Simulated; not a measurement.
# BH5OSSi: rigid scan of one bond length, by script

Aim: a rigid scan of one bond length, for BH5OSSi, run from a script.

Computed with the Python package of the program. Level of theory: r2SCAN/6-31G*.

## Step 1: The structure

Bond lengths: O1–B2 1.423 Å, B2–Si3 1.910 Å, B2–S4 1.809 Å, O1–H5 1.009 Å, Si3–H6 1.506 Å, Si3–H7 1.481 Å, Si3–H8 1.450 Å, S4–H9 1.440 Å. Angles: O1–B2–Si3 117.9°, O1–B2–S4 123.1°, Si3–B2–S4 119.0°, B2–O1–H5 107.4°, B2–Si3–H6 109.5°, B2–Si3–H7 111.6°, B2–Si3–H8 112.2°, H6–Si3–H7 107.1°, H6–Si3–H8 107.2°, H7–Si3–H8 108.9°, B2–S4–H9 95.6°.

No structure file is read: the coordinates are typed or built in the script.

## Step 2: Script

bh5ossi_scan.py reads:

```python
"""Stretching a bond of BH5OSSi, the rest held rigid."""

import warnings

import dft as az
import numpy as np

params = {
    "basis_set": "6-31G*",
    "xc": "r2scan",
}

warnings.simplefilter("ignore", az.DeckWarning)

geometry_ang = [
    ("O", [-0.4185, 1.3614, -1.1857]),
    ("B", [-0.5219, 0.2983, -0.2458]),
    ("Si", [1.0778, -0.6255, 0.2399]),
    ("S", [-2.0875, -0.2025, 0.5093]),
    ("H", [-0.5933, 0.9728, -2.0999]),
    ("H", [2.0506, 0.3443, 0.8565]),
    ("H", [1.7445, -1.2216, -0.941]),
    ("H", [0.833, -1.6686, 1.2175]),
    ("H", [-1.9961, 0.695, 1.6321]),
]
geometry = az.Crystal.molecule()
for symbol, xyz in geometry_ang:
    geometry = geometry.atom(symbol, xyz)

symbols = [site.symbol for site in geometry.cartesian_sites]
start = np.array([site.position_ang for site in geometry.cartesian_sites])
axis = (start[3] - start[1]) / np.linalg.norm(start[3] - start[1])
moving = [3, 8]
lengths, energies = [1.592, 1.664, 1.737, 1.809, 1.881, 1.954, 2.026, 2.134], []
for length in lengths:
    xyz = start.copy()
    xyz[moving] += (length - np.linalg.norm(start[3] - start[1])) * axis
    point = az.Crystal.molecule()
    for symbol, xyz in zip(symbols, xyz):
        point = point.atom(symbol, xyz.tolist())
    model = (
        point.calculation()
        .basis(gaussian=params["basis_set"])
        .functional(params["xc"])
    )
    summary = model.run().report
    energies.append(summary["free_energy_ev"])
    print(f"r = {length:6.3f} A  E = {energies[-1]:.5f} eV  <S^2> = {abs(summary['mean_field']['state']['spin_squared']):.3f}")

# quartic fit about the minimum
fit = np.polynomial.Polynomial.fit(lengths, np.array(energies) - min(energies), 4).convert()
roots = [r.real for r in fit.deriv().roots() if abs(r.imag) < 1e-9 and fit.deriv(2)(r.real) > 0]
r_e = min(roots, key=lambda r: abs(r - lengths[int(np.argmin(energies))]))
print(f"minimum of the fit at {r_e:.4f} A, force constant {fit.deriv(2)(r_e):.2f} eV/A^2")
```

## Step 3: Launch

Launch:

```bash
$ python bh5ossi_scan.py
```

Standard output:

```text
r =  1.592 A  E = -21512.61227 eV  <S^2> = 0.000
r =  1.664 A  E = -21513.17566 eV  <S^2> = 0.000
r =  1.737 A  E = -21513.52023 eV  <S^2> = 0.000
r =  1.809 A  E = -21513.69709 eV  <S^2> = 0.000
r =  1.881 A  E = -21513.75669 eV  <S^2> = 0.000
r =  1.954 A  E = -21513.73118 eV  <S^2> = 0.000
r =  2.026 A  E = -21513.64597 eV  <S^2> = 0.000
r =  2.134 A  E = -21513.44487 eV  <S^2> = 0.000
minimum of the fit at 1.8914 A, force constant 15.08 eV/A^2
```

Wall time 30 s (1 thread of Arm Neoverse V2, shared host); peak memory 0.2 GiB.

Lines on the test bed's own set-up are left out of the output.

## Step 4: The engine's runs

One row for each of the 8 runs:

| run | distance (Å) | energy from run 5 (eV) | SCF cycles | CPU time (s) |
| --- | --- | --- | --- | --- |
| 1 | 1.59 | 1.1444 | 18 | 3.7 |
| 2 | 1.66 | 0.5810 | 17 | 3.7 |
| 3 | 1.74 | 0.2365 | 17 | 3.9 |
| 4 | 1.81 | 0.0596 | 16 | 3.3 |
| 5 | 1.88 | 0.0000 | 17 | 3.9 |
| 6 | 1.95 | 0.0255 | 17 | 3.8 |
| 7 | 2.03 | 0.1107 | 17 | 3.5 |
| 8 | 2.13 | 0.3118 | 17 | 3.8 |

## Step 5: Outcome

```
                        quantity     value
bond length at the fit's minimum  1.8914 Å
                   runs compared         8
                 range of energy  1.144 eV
      lowest point, distance (Å)      1.88
```

**Reading.** The lowest point, at 1.88, lies inside the range. The ends stand 1.14 and 0.312 eV above it. Reading the output:
- The rest of the molecule is held rigid at a force-field or estimated start geometry, and the basis set is modest; single-reference methods fail as a bond breaks.
- The orbitals are restricted, so S² is zero by construction.
